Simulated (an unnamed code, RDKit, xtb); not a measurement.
**C4H7FOSi: which of the isomers drawn lies lowest?**

A sample of isomers of C4H7FOSi is drawn. Aim: find which of them has the lowest free energy at 298.15 K, then its properties. The sample is small against all isomers, and the most stable one of this formula need not be in it.

The funnel: GFN2-xTB relaxations, single points with a density functional, relaxations at r2SCAN-D4/def2-SVP, harmonic vibrations (at GFN2-xTB), and a last energy at a higher level. All values are calculated.

## Step 1: Possible bonding patterns

Isomers were taken from a list of plausible structures; this is a sample, not all of them. That gives 14 candidates.

```tsv
label	SMILES	spin
c055	O=C=C(F)CC[SiH3]	singlet
c074	F[C@@H]1C=COC[SiH2]1	singlet
c090	FC[C@@H]1C=CO[SiH2]1	singlet
c171	F[C@@H]1C=C[SiH2]CO1	singlet
c307	C/C=C(/[SiH3])C(=O)F	singlet
c357	O[Si@@H]1CC=C(F)C1	singlet
c369	C[SiH2]OC1=C[C@@H]1F	singlet
c371	O=C=C[C@@H](F)C[SiH3]	singlet
c434	FC1=CO[SiH2]CC1	singlet
c549	F[C@@]12C[C@@H]1[C@@H]2O[SiH3]	singlet
c738	C#C[Si@H](F)OCC	singlet
c828	CC1=CO[SiH2][C@@H]1F	singlet
c866	O=C1CC([SiH2]F)C1	singlet
c939	C=CO[SiH2]/C=C\F	singlet
```

Candidates are built by distance geometry, with a force field where one applies, in up to four conformers (letters a to d).

## Step 2: Cheap relaxation of all starts

All 31 starts are relaxed the same way. One of them, c074a (taken from a list of plausible isomers, embedded by distance geometry and MMFF94), in full:

start.xyz

```xyz
14
c074a
C     -0.846290    -0.581831     1.511757
C     -0.843160    -1.174427     2.915566
C      0.132226    -1.217394     3.789873
C      1.559500     0.364732     2.743892
F     -1.769881     0.423482     1.489129
O      1.372317    -0.655575     3.739529
Si     0.837502     0.156348     1.039621
H     -1.172477    -1.310569     0.782912
H     -1.815191    -1.721267     3.109688
H      0.019244    -1.813252     4.741390
H      1.156606     1.308109     3.175993
H      2.648883     0.529336     2.630395
H      1.592008    -0.852598     0.265356
H      0.746822     1.414055     0.232899
```

Run with:

```
$ xtb start.xyz --gfn 2 --opt
```

Standard output (excerpt; [...] marks lines left out):

```text
* xtb version 6.7.1
[...]
          :  # basis functions                  41          :
[...]
          :  # electrons                        40          :
[...]
          :  Hamiltonian                  GFN2-xTB          :
[...]
          :  net charge                          0          :
          :  unpaired electrons                  0          :
[...]
   *** convergence criteria satisfied after 13 iterations ***
[...]
   *** GEOMETRY OPTIMIZATION CONVERGED AFTER 14 ITERATIONS ***
[...]
   *** convergence criteria satisfied after 3 iterations ***
[...]
         ::                     SUMMARY                     ::
         :::::::::::::::::::::::::::::::::::::::::::::::::::::
         :: total energy             -22.620749920804 Eh    ::
         :: gradient norm              0.000556973339 Eh/a0 ::
         :: HOMO-LUMO gap              4.692254903475 eV    ::
         ::.................................................::
         :: SCC energy               -22.836294821662 Eh    ::
         :: -> isotropic ES            0.043526603449 Eh    ::
         :: -> anisotropic ES          0.001793901975 Eh    ::
         :: -> anisotropic XC         -0.000447133753 Eh    ::
         :: -> dispersion             -0.010021245347 Eh    ::
         :: repulsion energy           0.215544900857 Eh    ::
         :: add. restraining           0.000000000000 Eh    ::
         :: total charge              -0.000000000000 e     ::
         :::::::::::::::::::::::::::::::::::::::::::::::::::::
[...]
        20        2.0000           -0.3804947             -10.3538 (HOMO)
        21                         -0.2080575              -5.6615 (LUMO)
[...]
     #   Z          covCN         q      C6AA      α(0)
     1   6 C        3.557     0.044    20.730     6.644
     2   6 C        2.914    -0.104    30.620     9.074
     3   6 C        2.783     0.096    25.845     8.327
     4   6 C        3.588    -0.030    21.797     6.768
     5   9 F        0.792    -0.283    12.123     4.113
     6   8 O        1.705    -0.263    18.367     5.786
     7  14 Si       3.627     0.464    98.635    19.055
     8   1 H        0.924     0.028     2.616     2.529
     9   1 H        0.926     0.039     2.465     2.455
    10   1 H        0.925     0.051     2.308     2.376
    11   1 H        0.923     0.042     2.418     2.432
    12   1 H        0.924     0.040     2.451     2.448
    13   1 H        0.918    -0.064     4.447     3.298
    14   1 H        0.920    -0.061     4.368     3.269
[...]
     #   Z sym  total        # sym  WBO       # sym  WBO       # sym  WBO
 ---------------------------------------------------------------------------
     1   6 C    3.870 --     2 C    1.028     8 H    0.974     5 F    0.905
                             7 Si   0.846
     2   6 C    3.971 --     3 C    1.808     1 C    1.028     9 H    0.965
                             6 O    0.139
     3   6 C    3.940 --     2 C    1.808     6 O    1.114    10 H    0.953
     4   6 C    3.911 --    12 H    0.981     6 O    0.970    11 H    0.969
                             7 Si   0.871
     5   9 F    0.985 --     1 C    0.905
     6   8 O    2.273 --     3 C    1.114     4 C    0.970     2 C    0.139
     7  14 Si   3.557 --    13 H    0.889    14 H    0.887     4 C    0.871
                             1 C    0.846
     8   1 H    0.999 --     1 C    0.974
     9   1 H    0.998 --     2 C    0.965
[...]
molecular dipole:
                 x           y           z       tot (Debye)
 q only:        0.827      -0.301      -0.688
   full:        0.632      -0.367      -0.415       2.137
molecular quadrupole (traceless):
[...]
          | TOTAL ENERGY              -22.620749920804 Eh   |
          | GRADIENT NORM               0.000556973339 Eh/α |
          | HOMO-LUMO GAP               4.692254903475 eV   |
           -------------------------------------------------
[...]
```

## Step 3: What the search left

31 of the 31 relaxations converged; 2 ended on a minimum already found. 29 distinct structures remain, the lowest 22 here:

```tsv
label	start	SMILES after	spin	energy (kcal/mol)
c866c	drawn	O=C1CC([SiH2]F)C1	singlet	0.0
c866a	drawn	O=C1CC([SiH2]F)C1	singlet	0.0
c738a	drawn	C#C[Si@H](F)OCC	singlet	1.7
c738b	drawn	C#C[Si@H](F)OCC	singlet	1.9
c434a	drawn	FC1=CO[SiH2]CC1	singlet	2.8
c828a	drawn	CC1=CO[SiH2][C@@H]1F	singlet	6.9
c090a	drawn	FC[C@@H]1C=CO[SiH2]1	singlet	8.7
c090c	drawn	FC[C@@H]1C=CO[SiH2]1	singlet	8.9
c090b	drawn	FC[C@@H]1C=CO[SiH2]1	singlet	9.3
c357a	drawn	O[Si@@H]1CC=C(F)C1	singlet	10.4
c939b	drawn	C=CO[SiH2]/C=C\F	singlet	32.7
c939d	drawn	C=CO[SiH2]/C=C\F	singlet	32.9
c939c	drawn	C=CO[SiH2]/C=C\F	singlet	34.0
c939a	drawn	C=CO[SiH2]/C=C\F	singlet	34.4
c307b	drawn	C/C=C(/[SiH3])C(=O)F	singlet	37.9
c307a	drawn	C/C=C(/[SiH3])C(=O)F	singlet	39.0
c549a	drawn	F[C@@]12C[C@@H]1[C@@H]2O[SiH3]	singlet	40.0
c171a	drawn	F[C@@H]1C=C[SiH2]CO1	singlet	47.2
c369a	drawn	C[SiH2]OC1=C[C@@H]1F	singlet	47.4
c369c	drawn	C[SiH2]OC1=C[C@@H]1F	singlet	47.4
c369b	drawn	C[SiH2]OC1=C[C@@H]1F	singlet	47.6
c074a	drawn	F[C@@H]1C=COC[SiH2]1	singlet	48.9
```

## Step 4: Screening with a density functional

A choice of the minima (the low ones first, few conformers of a pattern, up to a cap) and the lowest that fell apart get a single point at r2SCAN-D4/def2-SVP on the tight-binding geometry, and one at HF/STO-3G for comparison. The lowest singlets are also tried as triplets at the same geometry (label ending in t). The first, c866c:

input.yaml

```yaml
crystal:
  periodic: [false, false, false]
  atoms:
    - symbol: C
      position_ang: [-1.135837, 0.030733, -1.513341]
    - symbol: C
      position_ang: [-1.730157, -0.673941, -0.316695]
    - symbol: C
      position_ang: [-0.908865, 0.263176, 0.602419]
    - symbol: C
      position_ang: [-0.369689, 1.002241, -0.643535]
    - symbol: F
      position_ang: [-0.393818, -1.369088, 2.846983]
    - symbol: O
      position_ang: [-1.218108, -0.131722, -2.696071]
    - symbol: Si
      position_ang: [0.398663, -0.575820, 1.690922]
    - symbol: H
      position_ang: [-2.811483, -0.565425, -0.243462]
    - symbol: H
      position_ang: [-1.496753, -1.736941, -0.266501]
    - symbol: H
      position_ang: [-1.554625, 0.902983, 1.207175]
    - symbol: H
      position_ang: [1.130696, -1.601036, 0.963721]
    - symbol: H
      position_ang: [1.228166, 0.398375, 2.382879]
    - symbol: H
      position_ang: [-0.701609, 2.033949, -0.753923]
    - symbol: H
      position_ang: [0.708373, 0.975971, -0.796564]
basis:
  gaussian:
    orbitals: def2-SVP
hamiltonian:
  xc: {name: r2SCAN}
  dispersion: d4
scf:
  lower_state_search: "off"
```

Run with:

```
$ dft run input.yaml --threads 2 --pin off --max-ram 5220MiB --events-out events.jsonl --progress --plain --runs-dir runs
```

Standard output (excerpt; [...] marks lines left out):

```text
Warning: RAYON_NUM_THREADS=2 ignored (pool sized by the plan → 2); use --threads N
Functional definition: r2SCAN
  name "r2SCAN"
[...]
1525 factors; their error is unknown
[...]
mean field -16889.45600761 eV, -620.6760601950 hartree, gradient 9.7e-6 eV, S^2 0.000000; 0 other end points of the search recorded, 0 dependent functions left out
reference -16889.45601775 eV, -620.6760605677 hartree; 31, 31 occupied and 106, 106 virtual orbitals, 1525 factors
Total energy: -16889.54144568 eV, -620.6791999863 hartree
Checks for a lower state left out: stability, starts, cluster_reference, orbital_swaps, neighbouring_geometries, increment
```

Run time: 2.6 s. Hardware: 2 threads of Intel Xeon at 2.70GHz, shared host.

Relative energies in kcal/mol, each column from its lowest structure that stays in one piece:

```tsv
label	SMILES	spin	GFN2-xTB	HF/STO-3G	r2SCAN-D4/def2-SVP
c357a	O[Si@@H]1CC=C(F)C1	singlet	10.4	0.0	0.0
c738a	C#C[Si@H](F)OCC	singlet	1.7	28.4	1.1
c738b	C#C[Si@H](F)OCC	singlet	1.9	29.4	2.1
c866a	O=C1CC([SiH2]F)C1	singlet	0.0	12.3	4.5
c866c	O=C1CC([SiH2]F)C1	singlet	0.0	12.4	5.2
c434a	FC1=CO[SiH2]CC1	singlet	2.8	0.5	15.9
c090a	FC[C@@H]1C=CO[SiH2]1	singlet	8.7	8.1	21.4
c090c	FC[C@@H]1C=CO[SiH2]1	singlet	8.9	8.6	21.7
c828a	CC1=CO[SiH2][C@@H]1F	singlet	6.9	5.8	22.4
c357at	O[Si@@H]1CC=C(F)C1	triplet	–	–	99.6
c738at	C#C[Si@H](F)OCC	triplet	–	–	118.7
```

Measured from c357a, GFN2-xTB misplaces c828a by 26 kcal/mol against r2SCAN-D4/def2-SVP, so minima dropped on its energies alone could hide the lowest isomer.

## Step 5: Third filter: density-functional geometries

4 candidates are relaxed at r2SCAN-D4/def2-SVP (chosen among the lowest in one piece, one conformer a pattern). The first, c357a:

input.yaml

```yaml
crystal:
  periodic: [false, false, false]
  atoms:
    - {symbol: C, position_ang: [-0.590258, 0.353840, 1.449543]}
    - {symbol: C, position_ang: [0.858401, 0.716125, 1.316531]}
    - {symbol: C, position_ang: [1.704303, 0.147143, 2.156511]}
    - {symbol: C, position_ang: [1.249954, -0.818730, 3.196543]}
    - {symbol: F, position_ang: [3.035271, 0.408419, 2.117211]}
    - {symbol: O, position_ang: [-1.039444, -2.376432, 2.595478]}
    - {symbol: Si, position_ang: [-0.631642, -0.840832, 2.940673]}
    - {symbol: H, position_ang: [-1.925343, -2.634000, 2.355132]}
    - {symbol: H, position_ang: [-1.418701, -0.321486, 4.060472]}
    - {symbol: H, position_ang: [-0.939858, -0.100317, 0.520027]}
    - {symbol: H, position_ang: [-1.182545, 1.258801, 1.588170]}
    - {symbol: H, position_ang: [1.176599, 1.410442, 0.554661]}
    - {symbol: H, position_ang: [1.565288, -0.478870, 4.182354]}
    - {symbol: H, position_ang: [1.718234, -1.790079, 3.033310]}
basis:
  gaussian:
    orbitals: def2-SVP
scf:
  lower_state_search: "off"
relax:
  f_tol: 0.006
hamiltonian:
  xc: r2scan
  dispersion: d4
```

Run with:

```
$ dft run input.yaml --threads 2 --pin off --max-ram 5220MiB --events-out events.jsonl --progress --plain --runs-dir runs
```

Standard output (excerpt; [...] marks lines left out):

```text
Warning: RAYON_NUM_THREADS=2 ignored (pool sized by the plan → 2); use --threads N
[...]
[... 2 set-up lines as earlier in the session ...]
[...]
1525 factors; their error is unknown
[...]
mean field -16889.67750192 eV, -620.6841999610 hartree, gradient 7.8e-6 eV, S^2 0.000000; 0 other end points of the search recorded, 0 dependent functions left out
[...]
reference -16889.67751233 eV, -620.6842003435 hartree; 31, 31 occupied and 106, 106 virtual orbitals, 1525 factors
relax step   1: F+E_penalty+E_count = -16889.76596073 eV  Δ(F+E_penalty+E_count) = +0.000e0 eV  max|allowed force component| = 1.183e0 eV/Å  Δτ_max = 0.0000 Å  (19 SCF iters, accepted)
[...]
relax step   5: F+E_penalty+E_count = -16889.87737820 eV  Δ(F+E_penalty+E_count) = -1.915e-3 eV  max|allowed force component| = 2.543e-1 eV/Å  Δτ_max = 0.0335 Å  (20 SCF iters, accepted)
[...]
Atom 5 at    -0.948545    -2.413131     2.437093 Å, force    -0.000332    -0.001104     0.000017 eV/Å
Atom 6 at    -0.602292    -0.847200     2.904785 Å, force     0.001241     0.002732     0.000864 eV/Å
Atom 7 at    -1.876483    -2.641278     2.311605 Å, force     0.000476     0.000844    -0.000066 eV/Å
Atom 8 at    -1.477012    -0.450773     4.052268 Å, force     0.000580    -0.000801    -0.000812 eV/Å
Atom 9 at    -1.090512     0.005626     0.570643 Å, force    -0.001100    -0.000114    -0.000199 eV/Å
Atom 10 at    -1.162983     1.337949     1.727323 Å, force     0.000098     0.000110     0.001413 eV/Å
Atom 11 at     1.229395     1.304273     0.452180 Å, force    -0.000356     0.000529    -0.000132 eV/Å
Atom 12 at     1.513096    -0.323799     4.234326 Å, force    -0.000702     0.000551    -0.000329 eV/Å
Atom 13 at     1.725694    -1.758644     3.214464 Å, force    -0.000522     0.000071    -0.000041 eV/Å
Dipole moment:    -0.533760    -0.030432     0.046941 e Å
Checks for a lower state left out: stability, starts, cluster_reference, orbital_swaps, neighbouring_geometries, increment
```

It took 52 s on 2 threads of Intel Xeon at 2.70GHz, shared host.

Energy change by step (eV): 0.0000, -0.0887, -0.1057, -0.1095, -0.1114, -0.1141, -0.1146, -0.1148, -0.1148, -0.1153, -0.1155, -0.1157, -0.1159, -0.1160, -0.1161, -0.1161, -0.1162.

After the run. Bond lengths: C1–C2 1.509 Å, C2–C3 1.344 Å, C3–C4 1.495 Å, C3–F5 1.344 Å, C1–Si7 1.900 Å, C4–Si7 1.888 Å, O6–Si7 1.671 Å, O6–H8 0.964 Å, Si7–H9 1.496 Å, C1–H10 1.106 Å, C1–H11 1.107 Å, C2–H12 1.095 Å, C4–H13 1.105 Å, C4–H14 1.105 Å. Some angles: C1–C2–C3 117.4°, C2–C1–Si7 102.5°, C2–C3–C4 121.7°, C2–C3–F5 121.8°, C4–C3–F5 116.5°, C3–C4–Si7 101.3°, C1–Si7–C4 96.5°, C1–Si7–O6 114.2°, C4–Si7–O6 107.3°, C1–C2–H12 122.3°.

## Step 6: After refinement

```tsv
label	spin	r2SCAN-D4/def2-SVP (kcal/mol)	r2SCAN-D4/def2-SVP, relaxed (kcal/mol)	time
c357a	singlet	0.0	0.0	52 s
c738a	singlet	1.1	0.6	50 s
c866a	singlet	4.5	4.5	38 s
c434a	singlet	15.9	15.2	37 s
```

c357a: Bond lengths: C1–C2 1.509 Å, C2–C3 1.344 Å, C3–C4 1.495 Å, C3–F5 1.344 Å, C1–Si7 1.900 Å, C4–Si7 1.888 Å, O6–Si7 1.671 Å, O6–H8 0.964 Å, Si7–H9 1.496 Å, C1–H10 1.106 Å, C1–H11 1.107 Å, C2–H12 1.095 Å, C4–H13 1.105 Å, C4–H14 1.105 Å. Some angles: C1–C2–C3 117.4°, C2–C1–Si7 102.5°, C2–C3–C4 121.7°, C2–C3–F5 121.8°, C4–C3–F5 116.5°, C3–C4–Si7 101.3°, C1–Si7–C4 96.5°, C1–Si7–O6 114.2°, C4–Si7–O6 107.3°, C1–C2–H12 122.3°.

c738a: Bond lengths: C1–C2 1.221 Å, C3–C4 1.512 Å, C3–O6 1.427 Å, C2–Si7 1.828 Å, F5–Si7 1.623 Å, O6–Si7 1.641 Å, C1–H8 1.076 Å, Si7–H9 1.474 Å, C3–H10 1.107 Å, C3–H11 1.106 Å, C4–H12 1.101 Å, C4–H13 1.101 Å, C4–H14 1.101 Å. Some angles: C1–C2–Si7 178.3°, C4–C3–O6 109.0°, C3–O6–Si7 126.0°, C2–Si7–F5 106.7°, C2–Si7–O6 110.6°, F5–Si7–O6 110.5°, C2–C1–H8 179.7°, C3–C4–H12 110.5°, C3–C4–H13 110.5°, C3–C4–H14 110.4°.

c866a: Bond lengths: C1–C2 1.532 Å, C2–C3 1.567 Å, C1–C4 1.532 Å, C3–C4 1.567 Å, C1–O6 1.198 Å, C3–Si7 1.867 Å, F5–Si7 1.634 Å, C2–H8 1.102 Å, C2–H9 1.105 Å, C3–H10 1.103 Å, Si7–H11 1.490 Å, Si7–H12 1.490 Å, C4–H13 1.105 Å, C4–H14 1.102 Å. Some angles: C1–C2–C3 87.5°, C2–C1–C4 92.3°, C2–C1–O6 133.7°, C4–C1–O6 133.7°, C2–C3–C4 89.7°, C2–C3–Si7 116.6°, C4–C3–Si7 116.6°, C1–C4–C3 87.5°, C3–Si7–F5 105.5°, C1–C2–H8 116.8°.

c434a: Bond lengths: C1–C2 1.345 Å, C1–C4 1.497 Å, C3–C4 1.541 Å, C1–F5 1.353 Å, C2–O6 1.366 Å, C3–Si7 1.876 Å, O6–Si7 1.692 Å, C2–H8 1.095 Å, Si7–H9 1.486 Å, Si7–H10 1.494 Å, C3–H11 1.102 Å, C3–H12 1.105 Å, C4–H13 1.107 Å, C4–H14 1.105 Å. Some angles: C1–C2–O6 125.2°, C2–C1–C4 128.7°, C2–C1–F5 117.8°, C4–C1–F5 113.4°, C1–C4–C3 113.1°, C4–C3–Si7 109.7°, C2–O6–Si7 119.6°, C3–Si7–O6 103.4°, C1–C2–H8 120.4°, O6–C2–H8 114.4°.

## Step 7: Are they minima? Harmonic frequencies

The lowest few in one piece go on as finalists (c434a drops out). In this search the thermal terms come from GFN2-xTB at its own nearest minimum. The first, c357a:

start.xyz

```xyz
14
c357a
C     -0.610522     0.411380     1.480997
C      0.859698     0.674375     1.268674
C      1.721085     0.106912     2.130620
C      1.251461    -0.761256     3.253835
F      3.048179     0.289592     2.027805
O     -0.948545    -2.413131     2.437093
Si    -0.602292    -0.847200     2.904785
H     -1.876483    -2.641278     2.311605
H     -1.477012    -0.450773     4.052268
H     -1.090512     0.005626     0.570643
H     -1.162983     1.337949     1.727323
H      1.229395     1.304273     0.452180
H      1.513096    -0.323799     4.234326
H      1.725694    -1.758644     3.214464
```

Run with:

```
$ xtb start.xyz --gfn 2 --ohess tight
```

Standard output (excerpt; [...] marks lines left out):

```text
* xtb version 6.7.1
[...]
          :  # basis functions                  41          :
[...]
          :  # electrons                        40          :
[...]
          :  Hamiltonian                  GFN2-xTB          :
[...]
          :  net charge                          0          :
          :  unpaired electrons                  0          :
[...]
   *** convergence criteria satisfied after 13 iterations ***
[...]
   *** GEOMETRY OPTIMIZATION CONVERGED AFTER 13 ITERATIONS ***
[...]
   *** convergence criteria satisfied after 3 iterations ***
[...]
         ::                     SUMMARY                     ::
         :::::::::::::::::::::::::::::::::::::::::::::::::::::
         :: total energy             -22.682025351604 Eh    ::
         :: gradient norm              0.000374229615 Eh/a0 ::
         :: HOMO-LUMO gap              5.109367955659 eV    ::
         ::.................................................::
         :: SCC energy               -22.926114299945 Eh    ::
         :: -> isotropic ES            0.052533924285 Eh    ::
         :: -> anisotropic ES          0.002478972364 Eh    ::
         :: -> anisotropic XC          0.000835761309 Eh    ::
         :: -> dispersion             -0.009510848417 Eh    ::
         :: repulsion energy           0.244088948341 Eh    ::
         :: add. restraining           0.000000000000 Eh    ::
         :: total charge              -0.000000000000 e     ::
         :::::::::::::::::::::::::::::::::::::::::::::::::::::
[...]
        20        2.0000           -0.3808436             -10.3633 (HOMO)
        21                         -0.1930778              -5.2539 (LUMO)
[...]
molecular dipole:
                 x           y           z       tot (Debye)
 q only:       -1.740      -0.462       0.269
   full:       -1.548      -0.291      -0.008       4.004
molecular quadrupole (traceless):
[...]
          | TOTAL ENERGY              -22.682025351604 Eh   |
          | TOTAL ENTHALPY            -22.572702043510 Eh   |
          | TOTAL FREE ENERGY         -22.613865691047 Eh   |
          | GRADIENT NORM               0.000374274096 Eh/α |
[...]
```

## Step 8: Thermal terms of the finalists

As xtb prints them, at 298.15 K, with its own treatment of low modes:

```tsv
label	SMILES	spin	lowest mode (cm⁻¹)	zero-point (kcal/mol)	G − E (kcal/mol)
c357a	O[Si@@H]1CC=C(F)C1	singlet	56	63.0	42.8
c738a	C#C[Si@H](F)OCC	singlet	18	62.2	40.1
c866a	O=C1CC([SiH2]F)C1	singlet	43	62.1	41.4
```

## Step 9: Energies at the top level

Single points at CCSD(T)/def2-SVP + MP2/def2-TZVPP - MP2/def2-SVP on the refined geometries decide the order.

c357a, CCSD(T)/def2-SVP:

input.yaml

```yaml
basis:
  gaussian: {orbitals: def2-SVP}
crystal:
  periodic: [false, false, false]
  atoms:
    - symbol: C
      position_ang: [-0.610522, 0.411380, 1.480997]
    - symbol: C
      position_ang: [0.859698, 0.674375, 1.268674]
    - symbol: C
      position_ang: [1.721085, 0.106912, 2.130620]
    - symbol: C
      position_ang: [1.251461, -0.761256, 3.253835]
    - symbol: F
      position_ang: [3.048179, 0.289592, 2.027805]
    - symbol: O
      position_ang: [-0.948545, -2.413131, 2.437093]
    - symbol: Si
      position_ang: [-0.602292, -0.847200, 2.904785]
    - symbol: H
      position_ang: [-1.876483, -2.641278, 2.311605]
    - symbol: H
      position_ang: [-1.477012, -0.450773, 4.052268]
    - symbol: H
      position_ang: [-1.090512, 0.005626, 0.570643]
    - symbol: H
      position_ang: [-1.162983, 1.337949, 1.727323]
    - symbol: H
      position_ang: [1.229395, 1.304273, 0.452180]
    - symbol: H
      position_ang: [1.513096, -0.323799, 4.234326]
    - symbol: H
      position_ang: [1.725694, -1.758644, 3.214464]
correlation: {method: ccsd_t, frozen_orbitals: {C: 1, Si: 5, H: 0, O: 1, F: 1}}
```

Run with:

```
$ dft run input.yaml --threads 2 --pin off --max-ram 5220MiB --events-out events.jsonl --progress --plain --runs-dir runs
```

Standard output (excerpt; [...] marks lines left out):

```text
Warning: RAYON_NUM_THREADS=2 ignored (pool sized by the plan → 2); use --threads N
Functional definition: HF
  name "HF"
[...]
1374 factors; integrals over basis functions are off by at most 1.3e-3 eV
[...]
mean field -16829.35401640 eV, -618.4673527567 hartree, gradient 1.8e-6 eV, S^2 0.000000; 0 other end points of the search recorded, 0 dependent functions left out
11 core orbitals not correlated: weight in the atoms' cores, before any rotation towards them, 1.000 or more for the frozen orbitals, at most 0.000 for the correlated occupied ones
reference -16829.35401640 eV, -618.4673527567 hartree; 20, 20 occupied and 106, 106 virtual orbitals, 1374 factors
second order -27.15712309 eV of doubles, -0.00000000 eV of singles
cycle   1  -27.81046778 eV  change   -6.5e-1 eV  update   1.2e-1
[...]
cycle   9  -28.64313390 eV  change   -5.1e-6 eV  update   1.6e-5
perturbative correction -0.86711826 eV, -0.0318660084 hartree
Total energy: -16858.86426856 eV, -619.5518345209 hartree
```

Wall time 35 s (2 threads of Intel Xeon at 2.70GHz, shared host); peak memory 1.1 GiB.

(Part 1 of 2 ends here.)
